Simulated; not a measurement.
# Hf2Ge3: one candidate of a structure search, part 4 of 4

Aim: relax a trial structure of Hf2Ge3 and see where it ends.

DFT PBE, scalar-relativistic, plane waves, PAW. The steps go on from the part before.

## Step 5: Changing settings: xc rpbe, ecutwfc left out

Input file input.yaml:

```yaml
crystal:
  lattice:
    - [6.2826094756, 0.0, 0.0]
    - [0.0, 6.2826094756, 0.0]
    - [0.0, 0.0, 6.2826094756]
  atoms:
    - { symbol: Hf, position: [0.25, 0.25, 0.25] }
    - { symbol: Hf, position: [0.25, 0.75, 0.75] }
    - { symbol: Hf, position: [0.75, 0.75, 0.25] }
    - { symbol: Hf, position: [0.75, 0.25, 0.75] }
    - { symbol: Ge, position: [0.0, 0.5, 0.5] }
    - { symbol: Ge, position: [0.0, 0.5, 0.0] }
    - { symbol: Ge, position: [0.5, 0.0, 0.5] }
    - { symbol: Ge, position: [0.0, 0.0, 0.5] }
    - { symbol: Ge, position: [0.5, 0.0, 0.0] }
    - { symbol: Ge, position: [0.5, 0.5, 0.0] }
kpoints:
  mp_grid: { grid: [6, 6, 6] }
hamiltonian:
  xc: rpbe
scf:
  occupations: { method: gaussian, width: 0.1 }
output:
  forces: true
  eigenvalues: true
  stress: true
```

Command:

```
$ dft run input.yaml --threads 1 --pin off --max-ram 2560MiB --backend cpu --events-out ev --progress --plain --runs-dir out
```

Output, shortened:

```text
Warning: RAYON_NUM_THREADS=1 ignored (pool sized by the plan → 1); use --threads N
[...]
Pseudopotentials: kind: paw
Pseudopotential: Hf, paw, valence charge 26, recommended cutoff 420 eV (normal), Hf.paw
Pseudopotential: Ge, paw, valence charge 14, recommended cutoff 420 eV (normal), Ge.paw
Functional definition: RPBE
[...]
Crystal: 10 atoms, lattice volume = 247.982 Å³
[...]
  atom   5  Ge     0.00000000    -0.00000000    -0.00000000
  atom   6  Ge    -0.00000000     0.00000000    -0.00000000
  atom   7  Ge    -0.00000000    -0.00000000     0.00000000
  atom   8  Ge    -0.00000000    -0.00000000     0.00000000
[...]
--- Stress (GPa, compression-positive) ---
        1.871999       0.000000       0.000000
        0.000000       1.871999       0.000000
       -0.000000       0.000000       1.871999
  P = ⅓ Tr σ = 1.8720 GPa (18.720 kbar)
--- Band table (eV; the first three rows and the last of 20) ---
[...]
```

Wall time 40 s (1 thread of Intel Xeon at 2.70GHz, shared host); peak memory 0.79 GiB.

```csv
run,ending,energy change,pressure (GPa),gap (eV),force (eV/Å),cycles,time
step 4,converged,-,0.0,0.00,0.00,-,3.3 min
variant,converged,not comparable,1.9,0.00,0.00,7,40 s
```

After a change of functional the difference of the totals has no physical meaning; the pressure goes from 0.0 to 1.9 GPa. At this fixed cell a higher pressure means that this functional prefers a larger volume than the reference.

## Step 6: Results

The summary covers parts 1 to 4. Changes of volume or cell count from the first structure of part 1.

| quantity | value |
| --- | --- |
| symmetry at the end (tolerance 0.05 Å) | space group Pn-3m (No. 224) |
| conventional cell | a = 6.283 Å, b = 6.283 Å, c = 6.283 Å, α = 90.00°, β = 90.00°, γ = 90.00° |
| volume | 24.80 Å³/atom |
| energy over the elements | +0.22 eV/atom |
| gap on the mesh | none (metal) |

What this shows: The space group Pn-3m (No. 224) is kept, and the volume per atom grows by 12.1 % from the first guess. The formation energy is positive, so the separate elements lie lower. No finished test with a distortion of lower symmetry is shown, so the end may be a saddle point. The runs treat Hf without spin-orbit coupling.
